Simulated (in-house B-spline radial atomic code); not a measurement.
**Og⁺: excited configurations**

How much energy does it take to promote electrons of Og⁺ to other shells? Each configuration is solved by itself and compared with the reference.

Program: in-house B-spline radial atomic code version 1. Level of theory: scalar-relativistic (spin-free one-electron X2C) TPSS, spin-polarised, spherical fractional occupations, Fermi nucleus, basis-set limit. These are calculated values, not measurements, unless marked.

**1. The system**

- element: oganesson (Z = 118)
- charge: +1
- electrons: 117
- configuration: [Rn] 5f14 6d10 7s2 7p5
- Hamiltonian: scalar-relativistic (X2C)
- nucleus: Fermi, rms radius 6.135 fm

Outer shells as boxes (Hund's rule):

[Rn] 5f14 6d10 7s2 7p5
```
[Rn] core
5f [↑↓][↑↓][↑↓][↑↓][↑↓][↑↓][↑↓]
6d [↑↓][↑↓][↑↓][↑↓][↑↓]
7s [↑↓]
7p [↑↓][↑↓][↑ ]
```

Where spins are not typed, each open shell is filled with up spins first.

The configuration is taken from the isoelectronic series, and need not be the lowest at this charge.

Input settings:

```ini
Z = 118
electrons = 117.0
configuration = [Rn] 5f14 6d10 7s2 7p5
hamiltonian = x2c
method = tpss,tpss
spin_polarised = True
nucleus = fermi
rms_radius = 6.1351936736526005
mass_number = 295
atomic_mass = 295.216178
speed_of_light = 137.035999084
```

The reference is known from an earlier run: -54324.315413 hartree in all. Up to eight levels, counted from the top:

| orbital | occupation | energy (eV) | <r> (bohr) |
| --- | --- | --- | --- |
| 6p up | 3 | -123.31 | 0.9921 |
| 6p down | 3 | -123.27 | 0.9919 |
| 6d up | 5 | -44.250 | 1.304 |
| 6d down | 5 | -44.114 | 1.300 |
| 7s up | 1 | -35.892 | 1.797 |
| 7s down | 1 | -35.433 | 1.789 |
| 7p up | 3 | -15.225 | 2.523 |
| 7p down | 2 | -14.567 | 2.531 |

**2. Configuration [Rn] 5f13 6d10 7s2 7p5 8p1**

The settings differ from step 1 so:

```diff
@@ -2,3 +2,3 @@
 electrons = 117.0
-configuration = [Rn] 5f14 6d10 7s2 7p5
+configuration = [Rn] 5f13 6d10 7s2 7p5 8p1
 hamiltonian = x2c
```

The program writes no log. Results of the run, from its result record (rounded, main fields):

```text
{
  "status": "converged",
  "scf [iteration, energy, orbital gradient]": [
    [1, -54318.1811307, 0.144],
    [2, -54318.1891454, 0.00255],
    [3, -54318.1892974, 0.000728],
    [4, -54318.1893051, 0.000335],
    [5, -54318.1893095, 8.95e-05],
    [6, -54318.1893098, 4.21e-05],
    [7, -54318.1893099, 1.99e-05],
    [8, -54318.1893099, 6.45e-06],
    [9, -54318.1893099, 4.46e-06],
    [10, -54318.1893099, 8.76e-07]
  ],
  "energy [hartree]": {"total": -54318.1893099, "kinetic": 82834.8994596, "nuclear": -155299.705827, "coulomb": 18947.1433961, "xc": -800.526339003},
  "orbitals [hartree, bohr; first row names the columns]": [
    ["name", "occ", "eps", "<r>"],
    ["1s up", 1.0, -8127.5128, 0.0077234],
    ["1s down", 1.0, -8127.5119, 0.0077234],
    ["2s up", 1.0, -1700.3311, 0.035723],
    ["2s down", 1.0, -1700.3305, 0.035723],
    ["2p up", 3.0, -1250.4067, 0.037357],
    ["2p down", 3.0, -1250.4057, 0.037357],
    ["3s up", 1.0, -463.12635, 0.096626],
    ["3s down", 1.0, -463.1154, 0.096625],
    ["3p up", 3.0, -343.8114, 0.10704],
    ["3p down", 3.0, -343.79759, 0.10703],
    ["3d up", 5.0, -269.28572, 0.10133],
    ["3d down", 5.0, -269.27386, 0.10133],
    ["4s up", 1.0, -137.27992, 0.2078],
    ["4s down", 1.0, -137.27135, 0.20781],
    ["4p up", 3.0, -98.581922, 0.23552],
    ["4p down", 3.0, -98.57618, 0.23552],
    ["4d up", 5.0, -70.79758, 0.24677],
    ["4d down", 5.0, -70.790463, 0.24675],
    ["5s up", 1.0, -38.719694, 0.40773],
    ["5s down", 1.0, -38.689156, 0.40764],
    ["5p up", 3.0, -25.591971, 0.47304],
    ["5p down", 3.0, -25.554056, 0.47295],
    ["4f up", 7.0, -47.86713, 0.23332],
    ["4f down", 7.0, -47.85447, 0.23332],
    ["5d up", 5.0, -15.361572, 0.53417],
    ["5d down", 5.0, -15.320959, 0.53416],
    ["6s up", 1.0, -8.942097, 0.80017],
    ["6s down", 1.0, -8.9132991, 0.80102],
    ["6p up", 3.0, -5.0091187, 0.97857],
    ["6p down", 3.0, -4.9932706, 0.9796],
    ["5f up", 7.0, -6.6447451, 0.60656],
    ["5f down", 6.0, -6.6053076, 0.60695],
    ["6d up", 5.0, -2.0028998, 1.2645],
    ["6d down", 5.0, -1.9912862, 1.2626],
    ["7s up", 1.0, -1.5934807, 1.7355],
    ["7s down", 1.0, -1.570196, 1.7299],
    ["7p up", 3.0, -0.75005183, 2.345],
    ["7p down", 2.0, -0.72071392, 2.3564],
    ["8p up", 1.0, -0.19119873, 6.1264]
  ],
  "sum_r [bohr^k]": {"-1": 1453.008, "1": 68.05574, "2": 117.5135},
  "energy_minus_base [hartree]": 6.12610313
}
```

Run time: 0.39 s. Hardware: 1 thread, shared host.

energy_minus_base is the energy less that of the reference run. Meta-GGA runs start from a PBE run whose iterations are not counted.

**3. Run with [Rn] 5f14 6d9 6f1 7s2 7p5**

The settings differ from step 2 so:

```diff
@@ -2,3 +2,3 @@
 electrons = 117.0
-configuration = [Rn] 5f13 6d10 7s2 7p5 8p1
+configuration = [Rn] 5f14 6d9 6f1 7s2 7p5
 hamiltonian = x2c
```

Result record:

```text
{
  "status": "converged",
  "scf [iteration, energy, orbital gradient]": [
    [1, -54322.6274497, 0.144],
    [2, -54322.6349555, 0.00254],
    [3, -54322.6351465, 0.000707],
    [4, -54322.6351612, 0.000362],
    [5, -54322.6351595, 0.000179],
    [6, -54322.6351603, 0.000149],
    [7, -54322.6351629, 2.93e-05],
    [8, -54322.6351629, 1.49e-05],
    [9, -54322.6351629, 3.64e-06],
    [10, -54322.6351629, 1.78e-06],
    [11, -54322.6351629, 6.45e-07]
  ],
  "energy [hartree]": {"total": -54322.6351629, "kinetic": 82836.6468795, "nuclear": -155351.998309, "coulomb": 18994.0334097, "xc": -801.317143532},
  "orbitals [hartree, bohr; first row names the columns]": [
    ["name", "occ", "eps", "<r>"],
    ["1s up", 1.0, -8127.06, 0.0077234],
    ["1s down", 1.0, -8127.0593, 0.0077234],
    ["2s up", 1.0, -1699.8512, 0.035722],
    ["2s down", 1.0, -1699.8488, 0.035722],
    ["2p up", 3.0, -1249.9248, 0.037356],
    ["2p down", 3.0, -1249.9221, 0.037356],
    ["3s up", 1.0, -462.59352, 0.096624],
    ["3s down", 1.0, -462.5919, 0.096624],
    ["3p up", 3.0, -343.27677, 0.10703],
    ["3p down", 3.0, -343.27514, 0.10703],
    ["3d up", 5.0, -268.75278, 0.10133],
    ["3d down", 5.0, -268.75025, 0.10133],
    ["4s up", 1.0, -136.76692, 0.20782],
    ["4s down", 1.0, -136.76414, 0.20782],
    ["4p up", 3.0, -98.076626, 0.23554],
    ["4p down", 3.0, -98.074483, 0.23554],
    ["4d up", 5.0, -70.294047, 0.2468],
    ["4d down", 5.0, -70.291366, 0.2468],
    ["5s up", 1.0, -38.242336, 0.40801],
    ["5s down", 1.0, -38.235849, 0.40802],
    ["5p up", 3.0, -25.138641, 0.4738],
    ["5p down", 3.0, -25.133604, 0.47383],
    ["4f up", 7.0, -47.352906, 0.2334],
    ["4f down", 7.0, -47.35007, 0.2334],
    ["5d up", 5.0, -14.938905, 0.53604],
    ["5d down", 5.0, -14.934384, 0.53599],
    ["6s up", 1.0, -8.6701176, 0.80591],
    ["6s down", 1.0, -8.655646, 0.80512],
    ["6p up", 3.0, -4.8140789, 0.98861],
    ["6p down", 3.0, -4.7864938, 0.98737],
    ["5f up", 7.0, -6.2611063, 0.61214],
    ["5f down", 7.0, -6.2535254, 0.61168],
    ["6d up", 5.0, -1.8760427, 1.2843],
    ["6d down", 4.0, -1.8386985, 1.2824],
    ["6f up", 1.0, -0.086104127, 4.757],
    ["7s up", 1.0, -1.5100662, 1.7561],
    ["7s down", 1.0, -1.4689986, 1.7538],
    ["7p up", 3.0, -0.69077392, 2.4002],
    ["7p down", 2.0, -0.64984396, 2.413]
  ],
  "sum_r [bohr^k]": {"-1": 1453.448, "1": 66.69347, "2": 108.4599},
  "energy_minus_base [hartree]": 1.68025012
}
```

Run time: 0.45 s. Hardware: 1 thread, shared host.

**4. [Xe] 4f14 5d9 5f14 6s2 6p6 6d10 7s2 7p5 7d1**

The settings differ from step 3 so:

```diff
@@ -2,3 +2,3 @@
 electrons = 117.0
-configuration = [Rn] 5f14 6d9 6f1 7s2 7p5
+configuration = [Xe] 4f14 5d9 5f14 6s2 6p6 6d10 7s2 7p5 7d1
 hamiltonian = x2c
```

Result record:

```text
{
  "status": "converged",
  "scf [iteration, energy, orbital gradient]": [
    [1, -54309.4984588, 0.144],
    [2, -54309.5059419, 0.00266],
    [3, -54309.5060858, 0.000722],
    [4, -54309.5060867, 0.000335],
    [5, -54309.5060869, 5.83e-05],
    [6, -54309.506087, 3.56e-05],
    [7, -54309.506087, 2.17e-05],
    [8, -54309.506087, 6.2e-06],
    [9, -54309.506087, 2.41e-06],
    [10, -54309.506087, 9.06e-07]
  ],
  "energy [hartree]": {"total": -54309.506087, "kinetic": 82824.8072828, "nuclear": -155279.630739, "coulomb": 18945.6176306, "xc": -800.300261426},
  "orbitals [hartree, bohr; first row names the columns]": [
    ["name", "occ", "eps", "<r>"],
    ["1s up", 1.0, -8127.6876, 0.0077234],
    ["1s down", 1.0, -8127.6869, 0.0077234],
    ["2s up", 1.0, -1700.4915, 0.035722],
    ["2s down", 1.0, -1700.4785, 0.035722],
    ["2p up", 3.0, -1250.5647, 0.037356],
    ["2p down", 3.0, -1250.5506, 0.037356],
    ["3s up", 1.0, -463.1801, 0.096621],
    ["3s down", 1.0, -463.1725, 0.096621],
    ["3p up", 3.0, -343.8584, 0.10703],
    ["3p down", 3.0, -343.85097, 0.10703],
    ["3d up", 5.0, -269.34157, 0.10132],
    ["3d down", 5.0, -269.3285, 0.10132],
    ["4s up", 1.0, -137.31872, 0.20779],
    ["4s down", 1.0, -137.30285, 0.2078],
    ["4p up", 3.0, -98.618936, 0.2355],
    ["4p down", 3.0, -98.60725, 0.2355],
    ["4d up", 5.0, -70.834478, 0.24673],
    ["4d down", 5.0, -70.820654, 0.24673],
    ["5s up", 1.0, -38.732193, 0.40758],
    ["5s down", 1.0, -38.688534, 0.40746],
    ["5p up", 3.0, -25.592276, 0.47271],
    ["5p down", 3.0, -25.540242, 0.4727],
    ["4f up", 7.0, -47.894186, 0.23331],
    ["4f down", 7.0, -47.879856, 0.23329],
    ["5d up", 5.0, -15.349877, 0.53354],
    ["5d down", 4.0, -15.299954, 0.53375],
    ["5f up", 7.0, -6.6194368, 0.60526],
    ["5f down", 7.0, -6.5779311, 0.60599],
    ["6s up", 1.0, -8.8908632, 0.79937],
    ["6s down", 1.0, -8.8706011, 0.80014],
    ["6p up", 3.0, -4.9499328, 0.9776],
    ["6p down", 3.0, -4.9398674, 0.97823],
    ["6d up", 5.0, -1.9391122, 1.263],
    ["6d down", 5.0, -1.9294745, 1.2604],
    ["7s up", 1.0, -1.527476, 1.7389],
    ["7s down", 1.0, -1.5047189, 1.7291],
    ["7p up", 3.0, -0.69430846, 2.3843],
    ["7p down", 2.0, -0.65780774, 2.3759],
    ["7d up", 1.0, -0.18860681, 4.2178]
  ],
  "sum_r [bohr^k]": {"-1": 1452.84, "1": 66.32944, "2": 97.73724},
  "energy_minus_base [hartree]": 14.8093261
}
```

Wall time 0.39 s (1 thread, shared host).

**5. Run with [Xe] 4f14 5d10 5f14 6s2 6p5 6d10 7s2 7p5 8p1**

The settings differ from step 4 so:

```diff
@@ -2,3 +2,3 @@
 electrons = 117.0
-configuration = [Xe] 4f14 5d9 5f14 6s2 6p6 6d10 7s2 7p5 7d1
+configuration = [Xe] 4f14 5d10 5f14 6s2 6p5 6d10 7s2 7p5 8p1
 hamiltonian = x2c
```

Result record:

```text
{
  "status": "converged",
  "scf [iteration, energy, orbital gradient]": [
    [1, -54319.7412017, 0.144],
    [2, -54319.7491504, 0.00261],
    [3, -54319.7493043, 0.000739],
    [4, -54319.7493121, 0.000343],
    [5, -54319.7493165, 9.14e-05],
    [6, -54319.7493169, 4.28e-05],
    [7, -54319.7493169, 1.99e-05],
    [8, -54319.7493169, 5.89e-06],
    [9, -54319.749317, 5.26e-06],
    [10, -54319.749317, 8.81e-07]
  ],
  "energy [hartree]": {"total": -54319.7493169, "kinetic": 82831.7982878, "nuclear": -155324.787057, "coulomb": 18974.2695092, "xc": -801.030056638},
  "orbitals [hartree, bohr; first row names the columns]": [
    ["name", "occ", "eps", "<r>"],
    ["1s up", 1.0, -8127.2882, 0.0077234],
    ["1s down", 1.0, -8127.2818, 0.0077234],
    ["2s up", 1.0, -1700.0478, 0.035722],
    ["2s down", 1.0, -1700.0448, 0.035722],
    ["2p up", 3.0, -1250.1215, 0.037356],
    ["2p down", 3.0, -1250.117, 0.037356],
    ["3s up", 1.0, -462.78291, 0.096624],
    ["3s down", 1.0, -462.77935, 0.096624],
    ["3p up", 3.0, -343.46611, 0.10703],
    ["3p down", 3.0, -343.46276, 0.10703],
    ["3d up", 5.0, -268.93998, 0.10133],
    ["3d down", 5.0, -268.93667, 0.10133],
    ["4s up", 1.0, -136.95487, 0.20782],
    ["4s down", 1.0, -136.95055, 0.20782],
    ["4p up", 3.0, -98.26438, 0.23554],
    ["4p down", 3.0, -98.260528, 0.23554],
    ["4d up", 5.0, -70.481109, 0.2468],
    ["4d down", 5.0, -70.476663, 0.2468],
    ["5s up", 1.0, -38.426724, 0.40799],
    ["5s down", 1.0, -38.417676, 0.40802],
    ["5p up", 3.0, -25.321329, 0.47376],
    ["5p down", 3.0, -25.315039, 0.47375],
    ["4f up", 7.0, -47.539963, 0.2334],
    ["4f down", 7.0, -47.535381, 0.23339],
    ["5d up", 5.0, -15.119799, 0.5359],
    ["5d down", 5.0, -15.111437, 0.53565],
    ["5f up", 7.0, -6.4380078, 0.61134],
    ["5f down", 7.0, -6.4222082, 0.61061],
    ["6s up", 1.0, -8.8347568, 0.80443],
    ["6s down", 1.0, -8.7977712, 0.80392],
    ["6p up", 3.0, -4.955663, 0.98463],
    ["6p down", 2.0, -4.9140982, 0.98559],
    ["6d up", 5.0, -1.9854381, 1.2731],
    ["6d down", 5.0, -1.9544788, 1.2749],
    ["7s up", 1.0, -1.588709, 1.7411],
    ["7s down", 1.0, -1.5645262, 1.7366],
    ["7p up", 3.0, -0.74804941, 2.3518],
    ["7p down", 2.0, -0.71842588, 2.3636],
    ["8p up", 1.0, -0.19091927, 6.1375]
  ],
  "sum_r [bohr^k]": {"-1": 1453.22, "1": 67.96551, "2": 117.7348},
  "energy_minus_base [hartree]": 4.5660961
}
```

It took 0.4 s on 1 thread, shared host.

**6. Configuration [Rn] 5f14 6d10 7s1 7p5 8p1**

The settings differ from step 5 so:

```diff
@@ -2,3 +2,3 @@
 electrons = 117.0
-configuration = [Xe] 4f14 5d10 5f14 6s2 6p5 6d10 7s2 7p5 8p1
+configuration = [Rn] 5f14 6d10 7s1 7p5 8p1
 hamiltonian = x2c
```

Result record:

```text
{
  "status": "converged",
  "scf [iteration, energy, orbital gradient]": [
    [1, -54323.0608798, 0.144],
    [2, -54323.0689225, 0.00253],
    [3, -54323.0690619, 0.00073],
    [4, -54323.0690704, 0.000339],
    [5, -54323.0690753, 0.000102],
    [6, -54323.0690757, 4.7e-05],
    [7, -54323.0690758, 2.04e-05],
    [8, -54323.0690758, 5.85e-06],
    [9, -54323.0690758, 5.72e-06],
    [10, -54323.0690758, 1.02e-06]
  ],
  "energy [hartree]": {"total": -54323.0690758, "kinetic": 82833.9430335, "nuclear": -155352.617193, "coulomb": 18997.0196531, "xc": -801.414569493},
  "orbitals [hartree, bohr; first row names the columns]": [
    ["name", "occ", "eps", "<r>"],
    ["1s up", 1.0, -8127.0323, 0.0077234],
    ["1s down", 1.0, -8127.0279, 0.0077234],
    ["2s up", 1.0, -1699.807, 0.035722],
    ["2s down", 1.0, -1699.8054, 0.035722],
    ["2p up", 3.0, -1249.8794, 0.037356],
    ["2p down", 3.0, -1249.8781, 0.037356],
    ["3s up", 1.0, -462.55308, 0.096625],
    ["3s down", 1.0, -462.55176, 0.096625],
    ["3p up", 3.0, -343.2366, 0.10704],
    ["3p down", 3.0, -343.23546, 0.10704],
    ["3d up", 5.0, -268.71111, 0.10133],
    ["3d down", 5.0, -268.70999, 0.10133],
    ["4s up", 1.0, -136.72926, 0.20782],
    ["4s down", 1.0, -136.72788, 0.20782],
    ["4p up", 3.0, -98.039718, 0.23555],
    ["4p down", 3.0, -98.038275, 0.23554],
    ["4d up", 5.0, -70.256976, 0.24681],
    ["4d down", 5.0, -70.255231, 0.24681],
    ["5s up", 1.0, -38.207486, 0.40803],
    ["5s down", 1.0, -38.205257, 0.40803],
    ["5p up", 3.0, -25.105266, 0.47384],
    ["5p down", 3.0, -25.103074, 0.47381],
    ["4f up", 7.0, -47.315907, 0.23341],
    ["4f down", 7.0, -47.314101, 0.2334],
    ["5d up", 5.0, -14.906677, 0.53609],
    ["5d down", 5.0, -14.903115, 0.53604],
    ["6s up", 1.0, -8.6424594, 0.80648],
    ["6s down", 1.0, -8.6366719, 0.80654],
    ["6p up", 3.0, -4.7960113, 0.99139],
    ["6p down", 3.0, -4.7890818, 0.98993],
    ["5f up", 7.0, -6.2301739, 0.61242],
    ["5f down", 7.0, -6.2251949, 0.61231],
    ["6d up", 5.0, -1.8827061, 1.2957],
    ["6d down", 5.0, -1.8596161, 1.2877],
    ["7s up", 1.0, -1.5509952, 1.7656],
    ["7p up", 3.0, -0.73808852, 2.3831],
    ["7p down", 2.0, -0.69044414, 2.4148],
    ["8p up", 1.0, -0.1899364, 6.1738]
  ],
  "sum_r [bohr^k]": {"-1": 1453.441, "1": 67.70917, "2": 117.7378},
  "energy_minus_base [hartree]": 1.24633726
}
```

Run time: 0.39 s. Hardware: 1 thread, shared host.

**7. Energies above the reference**

| net move | configuration | 2|M_S|+1 | energy above the reference (eV) | largest <r> (bohr) |
| --- | --- | --- | --- | --- |
| 7s → 8p | [Rn] 5f14 6d10 7s1 7p5 8p1 | 4 | 33.915 | 6.17 |
| 6d → 6f | [Rn] 5f14 6d9 6f1 7s2 7p5 | 4 | 45.722 | 4.76 |
| 6p → 8p | [Xe] 4f14 5d10 5f14 6s2 6p5 6d10 7s2 7p5 8p1 | 4 | 124.25 | 6.14 |
| 5f → 8p | [Rn] 5f13 6d10 7s2 7p5 8p1 | 4 | 166.70 | 6.13 |
| 5d → 7d | [Xe] 4f14 5d9 5f14 6s2 6p6 6d10 7s2 7p5 7d1 | 4 | 402.98 | 4.22 |

What this shows: The energies run from 33.915 eV (7s → 8p) to 402.98 eV (5d → 7d). 5 of them lie more than 60 % above minus the reference's highest level (14.567 eV), in the range where a state can decay by emitting an electron. The reference has 2|M_S|+1 = 2; 5 of the configurations differ from it in spin. These are spherical averages at the typed spins, not spectroscopic levels.
